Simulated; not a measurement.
# Sb3I2: one candidate of a structure search

The task: take a trial cell of Sb3I2 to zero force and stress.

Computed with an electronic-structure code (DFT PBE, scalar-relativistic, plane waves, PAW, unless a step's input says otherwise).

## 1. The starting structure

It takes space group Pm-3m (No. 221, cubic). Conventional cell: a = 5.672 Å, b = 5.672 Å, c = 5.672 Å, α = 90.00°, β = 90.00°, γ = 90.00°. Around Sb (site symmetry 4/mmm) lie 6 I at 2.84 to 4.01 Å and 8 Sb at 4.01 Å. I (site symmetry m-3m) has 6 Sb at 2.84 Å as nearest neighbours. I (site symmetry m-3m) has 12 Sb at 4.01 Å as nearest neighbours.

As a file:

```xyz
5
Lattice="5.6719 0.0000 0.0000 0.0000 5.6719 0.0000 0.0000 0.0000 5.6719" Properties=species:S:1:pos:R:3 pbc="T T T"
Sb    2.8359    0.0000    0.0000
Sb    0.0000    2.8359    0.0000
Sb    0.0000    0.0000    2.8359
I     0.0000    0.0000    0.0000
I     2.8359    2.8359    2.8359
```

Recipe of the guess: random cell by space group and Wyckoff sites (Pm-3m, No. 221). Lengths come from tabulated atomic sizes and are only a guess.

## 2. Probe: one point on a coarse mesh

Input file input.yaml:

```yaml
crystal:
  lattice:
    - [5.67189683, 0.0, 0.0]
    - [0.0, 5.67189683, 0.0]
    - [0.0, 0.0, 5.67189683]
  atoms:
    - { symbol: Sb, position: [0.5, 0.0, 0.0] }
    - { symbol: Sb, position: [0.0, 0.5, 0.0] }
    - { symbol: Sb, position: [0.0, 0.0, 0.5] }
    - { symbol: I, position: [0.0, 0.0, 0.0] }
    - { symbol: I, position: [0.5, 0.5, 0.5] }
basis:
  ecutwfc: 420
kpoints:
  mp_grid: { grid: [4, 4, 4] }
hamiltonian:
  xc: pbe
scf:
  occupations: { method: gaussian, width: 0.1 }
  lower_state_search: "off"
output:
  forces: true
  stress: true
  eigenvalues: true
```

Run with:

```sh
dft run input.yaml --threads 1 --pin off --max-ram 2048MiB --backend cpu --events-out ev --progress --plain --runs-dir out
```

Standard output, shortened:

```text
Warning: RAYON_NUM_THREADS=1 ignored (pool sized by the plan → 1); use --threads N
[...]
Pseudopotentials: kind: paw
Pseudopotential: Sb, paw, valence charge 15, recommended cutoff 420 eV (normal), Sb.paw
Pseudopotential: I, paw, valence charge 17, recommended cutoff 420 eV (normal), I.paw
Functional definition: PBE
[...]
Crystal: 5 atoms, lattice volume = 182.467 Å³
Basis set: ecut = 420 eV, 3575 PW (Γ), exchange–correlation on 80×80×80 points (8 copies of the dense FFT grid, shifted against one another)
Bands: 48, of which v1, the nominal top of the filled ones, is band 40 counted from 1 (39 counted from 0)
Symmetry: 48 space group operations
Space group: Pm-3m (ITA 221), of the structure as read, at distance tolerance 5.7e-5 Å
k-points: 10 of 64
[...]
SCF iter   1: F=—  HF=-34474.181329 eV  |F-HF|=—  |Δ(HF+E_count)|=         —  Δρ=8.01e-3  dr2=4.85e-1  ethr=1.77e-3  ⟨swp⟩=10.4  Hψ=2258  notcnv=0  defer=1
[...]
SCF iter   7: F=-34474.072862 eV  HF=-34474.072862 eV  |F-HF|=2.37e-8  |Δ(HF+E_count)|=   1.77e-7  Δρ=5.70e-6  dr2=4.69e-8  ethr=1.27e-10  ⟨swp⟩=13.2  Hψ=2817  notcnv=0
[...]
SCF converged after 7 iterations
Free energy (F): -34474.072862 eV
[...]
E sigma→0 (E₀):  -34474.055111 eV
Entropy (-TS):   -0.035501 eV (-7.100 meV/atom)
Fermi energy:    7.297042 eV
[...]
--- Forces (eV/Å), atoms counted from 1 ---
  atom   1  Sb     0.00000000    -0.00000000     0.00000000
  atom   2  Sb     0.00000000     0.00000000    -0.00000000
  atom   3  Sb     0.00000000     0.00000000     0.00000000
  atom   4  I     -0.00000000    -0.00000000    -0.00000000
  atom   5  I      0.00000000     0.00000000     0.00000000
[...]
--- Stress (GPa, compression-positive) ---
        3.907694      -0.000000       0.000000
       -0.000000       3.907694       0.000000
        0.000000       0.000000       3.907694
  P = ⅓ Tr σ = 3.9077 GPa (39.077 kbar)
--- Band table (eV; the first three rows and the last of 10) ---
[...]
```

Run time: 12 s. Hardware: 1 thread of Arm Neoverse N1, shared host; peak memory 0.42 GiB.

The probe gives pressure 3.9 GPa, largest force 0.00 eV/Å, gap on this mesh none (metal). A guess like this is first relaxed loosely on the coarse mesh.

## 3. A loose first relaxation

input.yaml, as its differences from that of step 2:

```diff
@@ -24 +24,6 @@
   eigenvalues: true
+relax:
+  adjacent_minimum: "off"
+  f_tol: 0.04
+  max_steps: 70
+  cell: { stress_tol: 0.4 }
```

Run with:

```sh
dft run input.yaml --threads 1 --pin off --max-ram 2048MiB --backend cpu --events-out ev --progress --plain --runs-dir out
```

Standard output:

```text
Warning: RAYON_NUM_THREADS=1 ignored (pool sized by the plan → 1); use --threads N
Engine: dft, aarch64-unknown-linux-gnu
[... 4 set-up lines as earlier in the session ...]
  parameter kappa = 0.804
  parameter beta = 0.06672455060314922
  exchange = pbe_x(kappa = kappa, mu = beta*pi^2/3)
  correlation = pbe_c(beta = beta)
Crystal: 5 atoms, lattice volume = 182.467 Å³
Basis set: ecut = 420 eV, 3575 PW (Γ), exchange–correlation on 80×80×80 points (8 copies of the dense FFT grid, shifted against one another)
Bands: 48, of which v1, the nominal top of the filled ones, is band 40 counted from 1 (39 counted from 0)
[... 2 set-up lines as earlier in the session ...]
k-points: 10 of 64
Non-local potential: Sb, projectors of the file, l = 0: 2, l = 1: 2, l = 2: 2, l = 3: 2
Non-local potential: I, projectors of the file, l = 0: 2, l = 1: 2, l = 2: 2, l = 3: 2
PAW form: soft (Blöchl's): semilocal exchange-correlation on the pseudo side does not see the compensation charge
PAW one-centre angular grid: Sb, 590 points (default); XC on 64 Gauss nodes
PAW one-centre angular grid: I, 590 points (default); XC on 64 Gauss nodes
Initial density: superposition of atomic densities (neutral atoms: chi_scale 0, normalization atom), corrected by the library's trained network
Initial wavefunctions: pseudopotential atomic-orbital guess
Functional: x = pbe(κ = 0.804, μ = 0.2195149727645171), c = pbe(β = 0.06672455060314922)
SCF iter   1: F=—  HF=-34474.181329 eV  |F-HF|=—  |Δ(HF+E_count)|=         —  Δρ=8.01e-3  dr2=4.85e-1  ethr=1.77e-3  ⟨swp⟩=10.4  Hψ=2258  notcnv=0  defer=1
preconditioner: auto → LDOS  [metal: Δε(μ)=0.048 eV  Ē_g=7.720 eV  σ=0.100 eV  W_gap=0.26  n_scr=32 (ndim 8)  ℏωp=14.3 eV  f_vac=0.022  D(μ)=6.75/eV (n_scr^D=56)  β→1.0]
SCF iter   2: F=—  HF=-34474.076122 eV  |F-HF|=—  |Δ(HF+E_count)|=   1.05e-1  Δρ=3.31e-3  dr2=3.30e-2  ethr=6.13e-4  ⟨swp⟩=2.9  Hψ=727  notcnv=0  defer=26
SCF iter   3: F=—  HF=-34474.074160 eV  |F-HF|=—  |Δ(HF+E_count)|=   1.96e-3  Δρ=1.29e-3  dr2=6.18e-3  ethr=4.18e-5  ⟨swp⟩=2.0  Hψ=740  notcnv=0  defer=26
SCF iter   4: F=—  HF=-34474.072947 eV  |F-HF|=—  |Δ(HF+E_count)|=   1.21e-3  Δρ=4.42e-4  dr2=3.04e-4  ethr=7.82e-6  ⟨swp⟩=2.0  Hψ=750  notcnv=0  defer=26
SCF iter   5: F=—  HF=-34474.072857 eV  |F-HF|=—  |Δ(HF+E_count)|=   9.01e-5  Δρ=1.20e-4  dr2=3.62e-5  ethr=3.85e-7  ⟨swp⟩=2.0  Hψ=753  notcnv=0  defer=26
SCF iter   6: F=—  HF=-34474.072862 eV  |F-HF|=—  |Δ(HF+E_count)|=   4.60e-6  Δρ=3.31e-5  dr2=1.43e-6  ethr=4.59e-8  ⟨swp⟩=2.1  Hψ=844  notcnv=0  defer=26
SCF iter   7: F=-34474.072862 eV  HF=-34474.072862 eV  |F-HF|=2.37e-8  |Δ(HF+E_count)|=   1.77e-7  Δρ=5.70e-6  dr2=4.69e-8  ethr=1.27e-10  ⟨swp⟩=13.2  Hψ=2817  notcnv=0
SCF 1 converged in 7 iterations: F = -34474.072862 eV  dr2 = 4.69e-8
relax step   1: F+E_penalty+E_count = -34474.07286170 eV  Δ(F+E_penalty+E_count) = +0.000e0 eV  max|allowed force component| = 2.869e-29 eV/Å  Δτ_max = 0.0000 Å  P = +3.908 GPa  Ω = 182.467 Å³  (7 SCF iters, dr2 threshold 1.00e-7 eV, accepted)
Crystal: 5 atoms, lattice volume = 201.483 Å³
Basis set: ecut = 420 eV, 3887 PW (Γ), exchange–correlation on 80×80×80 points (8 copies of the dense FFT grid, shifted against one another)
Initial density: handed on by an earlier stage of this run
Initial wavefunctions: those handed on with the density
iter 1 solved again at ethr=2.23e-4 eV; its pass at ethr=3.10e-3 eV (dr2=1.76e-1 eV) is discarded
SCF iter   1: F=—  HF=-34474.363266 eV  |F-HF|=—  |Δ(HF+E_count)|=         —  Δρ=4.97e-3  dr2=1.75e-1  ethr=2.23e-4  ⟨swp⟩=1.5  Hψ=2745  notcnv=0
preconditioner: auto → LDOS  [metal: Δε(μ)=0.039 eV  Ē_g=7.431 eV  σ=0.100 eV  W_gap=0.22  n_scr=32 (ndim 8)  ℏωp=13.6 eV  f_vac=0.028  D(μ)=8.89/eV (n_scr^D=80)  β→1.0]
SCF iter   2: F=—  HF=-34474.324567 eV  |F-HF|=—  |Δ(HF+E_count)|=   3.87e-2  Δρ=1.64e-3  dr2=1.27e-2  ethr=2.22e-4  ⟨swp⟩=2.0  Hψ=594  notcnv=0
SCF iter   3: F=—  HF=-34474.323572 eV  |F-HF|=—  |Δ(HF+E_count)|=   9.95e-4  Δρ=6.88e-4  dr2=1.17e-3  ethr=1.61e-5  ⟨swp⟩=2.2  Hψ=771  notcnv=0
SCF iter   4: F=—  HF=-34474.323319 eV  |F-HF|=—  |Δ(HF+E_count)|=   2.54e-4  Δρ=2.41e-4  dr2=1.49e-4  ethr=1.49e-6  ⟨swp⟩=2.2  Hψ=831  notcnv=0
SCF iter   5: F=—  HF=-34474.323290 eV  |F-HF|=—  |Δ(HF+E_count)|=   2.91e-5  Δρ=7.66e-5  dr2=1.75e-5  ethr=1.89e-7  ⟨swp⟩=2.0  Hψ=780  notcnv=0
SCF iter   6: F=—  HF=-34474.323291 eV  |F-HF|=—  |Δ(HF+E_count)|=   1.41e-6  Δρ=2.29e-5  dr2=1.56e-6  ethr=2.22e-8  ⟨swp⟩=2.0  Hψ=782  notcnv=0
SCF iter   7: F=-34474.323291 eV  HF=-34474.323291 eV  |F-HF|=8.38e-8  |Δ(HF+E_count)|=   1.59e-7  Δρ=6.36e-6  dr2=1.30e-7  ethr=6.33e-10  ⟨swp⟩=8.5  Hψ=2268  notcnv=0
the search or the solves at the SCF's close seem to have found levels that the self-consistency loop had missed (the run counts 2). By its estimate they hold under 1e-12 electrons; where the run keeps them, the occupations were computed again with them
SCF 2 converged in 7 iterations: F = -34474.323291 eV  dr2 = 1.30e-7
relax step   2: F+E_penalty+E_count = -34474.32329086 eV  Δ(F+E_penalty+E_count) = -2.504e-1 eV  max|allowed force component| = 4.128e-29 eV/Å  Δτ_max = 0.0000 Å  P = +0.646 GPa  Ω = 201.483 Å³  energy of the carried Pulay correction = -2.848e-3 eV  (7 SCF iters, dr2 threshold 5.00e-7 eV, accepted)
Crystal: 5 atoms, lattice volume = 205.727 Å³
Basis set: ecut = 420 eV, 3959 PW (Γ), exchange–correlation on 80×80×80 points (8 copies of the dense FFT grid, shifted against one another)
iter 1 solved again at ethr=1.16e-5 eV; its pass at ethr=3.10e-3 eV (dr2=9.13e-3 eV) is discarded
SCF iter   1: F=—  HF=-34474.334410 eV  |F-HF|=—  |Δ(HF+E_count)|=         —  Δρ=1.06e-3  dr2=8.70e-3  ethr=1.16e-5  ⟨swp⟩=2.1  Hψ=2454  notcnv=0
preconditioner: auto → LDOS  [metal: Δε(μ)=0.065 eV  Ē_g=7.324 eV  σ=0.100 eV  W_gap=0.36  n_scr=32 (ndim 8)  ℏωp=13.5 eV  f_vac=0.031  D(μ)=9.05/eV (n_scr^D=80)  β→1.0]
SCF iter   2: F=—  HF=-34474.332737 eV  |F-HF|=—  |Δ(HF+E_count)|=   1.67e-3  Δρ=3.99e-4  dr2=1.05e-3  ethr=1.10e-5  ⟨swp⟩=1.8  Hψ=494  notcnv=0
SCF iter   3: F=—  HF=-34474.332667 eV  |F-HF|=—  |Δ(HF+E_count)|=   6.97e-5  Δρ=1.10e-4  dr2=3.95e-5  ethr=1.33e-6  ⟨swp⟩=2.0  Hψ=595  notcnv=0
SCF iter   4: F=—  HF=-34474.332626 eV  |F-HF|=—  |Δ(HF+E_count)|=   4.11e-5  Δρ=4.00e-5  dr2=4.96e-6  ethr=4.99e-8  ⟨swp⟩=2.0  Hψ=776  notcnv=0
SCF iter   5: F=—  HF=-34474.332626 eV  |F-HF|=—  |Δ(HF+E_count)|=   1.64e-7  Δρ=1.56e-5  dr2=1.05e-6  ethr=6.28e-9  ⟨swp⟩=2.0  Hψ=832  notcnv=0
SCF iter   6: F=-34474.332626 eV  HF=-34474.332626 eV  |F-HF|=6.54e-8  |Δ(HF+E_count)|=   1.69e-7  Δρ=4.56e-6  dr2=1.00e-7  ethr=6.33e-10  ⟨swp⟩=8.1  Hψ=2042  notcnv=0
SCF 3 converged in 6 iterations: F = -34474.332626 eV  dr2 = 1.00e-7
relax step   3: F+E_penalty+E_count = -34474.33262601 eV  Δ(F+E_penalty+E_count) = -9.335e-3 eV  max|allowed force component| = 1.565e-29 eV/Å  Δτ_max = 0.0000 Å  P = +0.113 GPa  Ω = 205.727 Å³  energy of the carried Pulay correction = -3.445e-3 eV  (6 SCF iters, dr2 threshold 5.00e-7 eV, accepted)
Initial wavefunctions: pseudopotential atomic-orbital guess (no wavefunctions were taken with the density)
iter 1 solved again at ethr=9.72e-7 eV; its pass at ethr=3.10e-3 eV (dr2=7.68e-4 eV) is discarded
SCF iter   1: F=—  HF=-34474.299930 eV  |F-HF|=—  |Δ(HF+E_count)|=         —  Δρ=9.15e-4  dr2=7.56e-5  ethr=9.72e-7  ⟨swp⟩=3.5  Hψ=3506  notcnv=0
preconditioner: auto → LDOS  [metal: Δε(μ)=0.059 eV  Ē_g=7.317 eV  σ=0.100 eV  W_gap=0.32  n_scr=32 (ndim 8)  ℏωp=13.5 eV  f_vac=0.031  D(μ)=9.07/eV (n_scr^D=80)  β→1.0]
SCF iter   2: F=—  HF=-34474.335058 eV  |F-HF|=—  |Δ(HF+E_count)|=   3.51e-2  Δρ=5.64e-5  dr2=1.61e-5  ethr=9.57e-8  ⟨swp⟩=2.9  Hψ=653  notcnv=0
SCF iter   3: F=—  HF=-34474.335051 eV  |F-HF|=—  |Δ(HF+E_count)|=   7.20e-6  Δρ=3.06e-5  dr2=3.69e-6  ethr=2.04e-8  ⟨swp⟩=2.0  Hψ=590  notcnv=0
SCF iter   4: F=—  HF=-34474.335062 eV  |F-HF|=—  |Δ(HF+E_count)|=   1.09e-5  Δρ=9.16e-6  dr2=3.16e-7  ethr=4.67e-9  ⟨swp⟩=2.0  Hψ=616  notcnv=0
SCF iter   5: F=—  HF=-34474.335062 eV  |F-HF|=—  |Δ(HF+E_count)|=   1.45e-7  Δρ=2.60e-6  dr2=9.65e-9  ethr=4.00e-10  ⟨swp⟩=2.0  Hψ=780  notcnv=0
SCF iter   6: F=-34474.335062 eV  HF=-34474.335062 eV  |F-HF|=5.24e-10  |Δ(HF+E_count)|=   5.52e-9  Δρ=8.76e-7  dr2=2.08e-9  ethr=4.05e-12  ⟨swp⟩=8.3  Hψ=2205  notcnv=0
SCF 4 converged in 6 iterations: F = -34474.335062 eV  dr2 = 2.08e-9
relax step   4: F+E_penalty+E_count = -34474.33506195 eV  Δ(F+E_penalty+E_count) = -2.436e-3 eV  max|allowed force component| = 3.345e-29 eV/Å  Δτ_max = 0.0000 Å  P = +0.103 GPa  Ω = 205.727 Å³  stress off target by 1.03e-1 GPa  SCF on the basis re-selected at this cell (its energy is not comparable with the rows above)  (6 SCF iters)
basis re-selected at this cell: Δ(F+E_penalty+E_count) = -2.436e-3 eV, ΔP = -0.010 GPa vs the last step (what re-selecting the basis moved, of the pressure what is left beyond the Pulay correction that the steps carried, after the strain that the cell walked since its last selection, with what the two solves' SCF thresholds leave and, on support functions, any second-order correction that the steps lacked; it is no measure of the basis error at this ecutwfc). This SCF's stress stands 1.03e-1 GPa from its target on what of the cell is left free (relax.cell.stress_tol is 4.00e-1 GPa) and its largest allowed force component is 3.34e-29 eV/Å (relax.f_tol is 4.00e-2 eV/Å): within both
SCF converged after 6 iterations
Free energy (F): -34474.335062 eV
Harris-Foulkes:  -34474.335062 eV  (|F-HF|=5.24e-10)
Internal energy: -34474.289801 eV  (E = F + TS)
E sigma→0 (E₀):  -34474.312432 eV
Entropy (-TS):   -0.045261 eV (-9.052 meV/atom)
Fermi energy:    5.839253 eV
--- Per-component energies (eV) ---
  E_band       = -1466.776382
  E_kinetic    = 991.814329
  E_local      = -9926.434088  (includes V_loc(G=0)·N_el)
  E_nonlocal   = 898.575999
  E_hartree    = 4705.058258
  E_xc         = -666.654544
  E_vxc        = -539.094639  (∫ρ·V_xc dr)
  E_paw        = -23350.295055  (= ΣΔE_a)
  E_vpaw       = -2301.757025  (= ΣTr[D̂ρ^β])
  E_aug_tail   = -0.000016  (compensation charges beyond the density's cutoff)
  E_ewald      = -7126.354684
  E_smearing   = -0.045261  (= −TS)
  E_closure    = -0.000000  (closes the sum)
  Σ components = -34474.335062   (vs F -34474.335062, Δ=0.00e0)
--- Forces (eV/Å), atoms counted from 1 ---
  atom   1  Sb     0.00000000     0.00000000     0.00000000
  atom   2  Sb    -0.00000000    -0.00000000    -0.00000000
  atom   3  Sb     0.00000000     0.00000000    -0.00000000
  atom   4  I     -0.00000000     0.00000000    -0.00000000
  atom   5  I      0.00000000     0.00000000     0.00000000
  max |Σ_I F_I| component: 4.31e-29 eV/Å
--- Stress (GPa, compression-positive) ---
        0.103026      -0.000000      -0.000000
       -0.000000       0.103026       0.000000
        0.000000       0.000000       0.103026
  P = ⅓ Tr σ = 0.1030 GPa (1.030 kbar)
--- Band table (eV; the first three rows and the last of 10) ---
  k-point 0: bands = ["-40.9090", "-40.9090", "-40.9051", "-40.9051", "-40.9051", "-38.5513", "-38.5513", "-38.5507", "-38.5507", "-38.5507", "-23.1964", "-23.1835", "-23.1835", "-23.1660", "-23.1660", "-23.1660", "-23.1570", "-23.1570", "-23.1570", "-23.1320", "-23.1320", "-23.1301", "-23.1301", "-23.1301", "-23.1279", "-8.9964", "-5.8617", "-2.3934", "-2.3934", "-2.0191", "-0.1372", "-0.1372", "-0.1372", "3.9011", "3.9011", "3.9011", "5.9984", "5.9984", "5.9984", "6.6737", "6.6737", "6.6737", "9.6666", "9.6666", "9.6666", "10.1496", "10.1496", "10.1496"]
  k-point 1: bands = ["-40.9090", "-40.9089", "-40.9051", "-40.9051", "-40.9051", "-38.5513", "-38.5513", "-38.5507", "-38.5507", "-38.5507", "-23.1948", "-23.1851", "-23.1835", "-23.1660", "-23.1647", "-23.1647", "-23.1584", "-23.1584", "-23.1570", "-23.1320", "-23.1315", "-23.1301", "-23.1301", "-23.1301", "-23.1284", "-8.9639", "-5.8603", "-3.0025", "-2.3845", "-2.1669", "-0.0904", "-0.0904", "1.3070", "3.8824", "3.8824", "4.0909", "5.7564", "5.7897", "5.7897", "6.1225", "6.3670", "6.3670", "7.9935", "9.8059", "10.1363", "10.1363", "10.7454", "10.7454"]
  k-point 2: bands = ["-40.9090", "-40.9089", "-40.9051", "-40.9051", "-40.9051", "-38.5513", "-38.5513", "-38.5508", "-38.5508", "-38.5507", "-23.1921", "-23.1878", "-23.1835", "-23.1660", "-23.1617", "-23.1617", "-23.1615", "-23.1615", "-23.1570", "-23.1320", "-23.1306", "-23.1302", "-23.1302", "-23.1302", "-23.1293", "-8.9301", "-5.8608", "-3.4278", "-2.3756", "-2.2199", "-0.0411", "-0.0411", "3.1904", "3.8370", "3.8370", "4.2491", "5.5517", "5.6641", "5.6798", "5.8764", "5.8764", "5.8799", "5.8799", "9.9882", "10.1505", "10.1505", "11.9823", "12.0498"]
  k-point 9: bands = ["-40.9088", "-40.9088", "-40.9051", "-40.9051", "-40.9051", "-38.5513", "-38.5513", "-38.5507", "-38.5507", "-38.5507", "-23.1881", "-23.1881", "-23.1881", "-23.1622", "-23.1622", "-23.1622", "-23.1611", "-23.1611", "-23.1611", "-23.1315", "-23.1303", "-23.1303", "-23.1303", "-23.1295", "-23.1295", "-8.8008", "-5.8216", "-3.4096", "-3.4096", "-3.4096", "2.8942", "2.8942", "2.8942", "3.4115", "3.4115", "3.4115", "5.4772", "5.4772", "5.7701", "5.7701", "5.7701", "5.9303", "7.2673", "7.2673", "7.2673", "10.9402", "11.7335", "11.7335"]
--- Relaxed structure (3 steps of the walk, 3 accepted, 1 SCFs on fresh bases) ---
  F+E_penalty+E_count = -34474.33506195 eV   max|allowed force component| = 3.345e-29 eV/Å   (the final SCF, on the basis selected at the relaxed cell)
  cell:  # Å, volume = 205.7269 Å³
    - [5.903329617687868, 5.7777898331617076e-34, -7.703719777548943e-34]
    - [5.7777898331617076e-34, 5.903329617687868, 0.0]
    - [-1.0271626370065257e-33, 0.0, 5.903329617687868]
  atoms:
    - { symbol: Sb, position: [0.5, 3.1126020718069954e-36, -6.366686055742848e-37] }
    - { symbol: Sb, position: [-1.9807467729013296e-36, 0.5, -6.3666860557428534e-37] }
    - { symbol: Sb, position: [-1.9807467729019657e-36, -2.5466744223650827e-36, 0.5] }
    - { symbol: I, position: [1.3582263585616537e-35, 9.903733864924668e-37, -2.051487729076128e-36] }
    - { symbol: I, position: [0.5, 0.5, 0.5] }
```

It took 52 s on 1 thread of Arm Neoverse N1, shared host; peak memory 0.44 GiB.

The steps of the relaxation:

```
step  energy from step 1 (eV/cell)  largest force component (eV/Å)  pressure (GPa)  volume (Å³)
   1                        0.0000                          0.0000            3.91       182.47
   2                       -0.2504                          0.0000            0.65       201.48
   3                       -0.2598                          0.0000            0.11       205.73
   4                       -0.2622                          0.0000            0.10       205.73
```

Step 1 is the start. Step 4 repeats the geometry before it on a plane-wave basis chosen anew for that cell, so its energy need not be comparable with the rows above.

|  | before | after | change |
| --- | --- | --- | --- |
| a (Å) | 5.672 | 5.903 | +4.1 % |
| b (Å) | 5.672 | 5.903 | +4.1 % |
| c (Å) | 5.672 | 5.903 | +4.1 % |
| volume (Å³/atom) | 36.49 | 41.15 | +12.7 % |
| shortest distance (Å) | 2.836 | 2.952 | +4.1 % |
| space group (0.01 Å) | Pm-3m | Pm-3m | same |

The run keeps the 48 symmetry operations of the start, so it could not have lowered the symmetry.

(Part 1 of 2 ends here.)
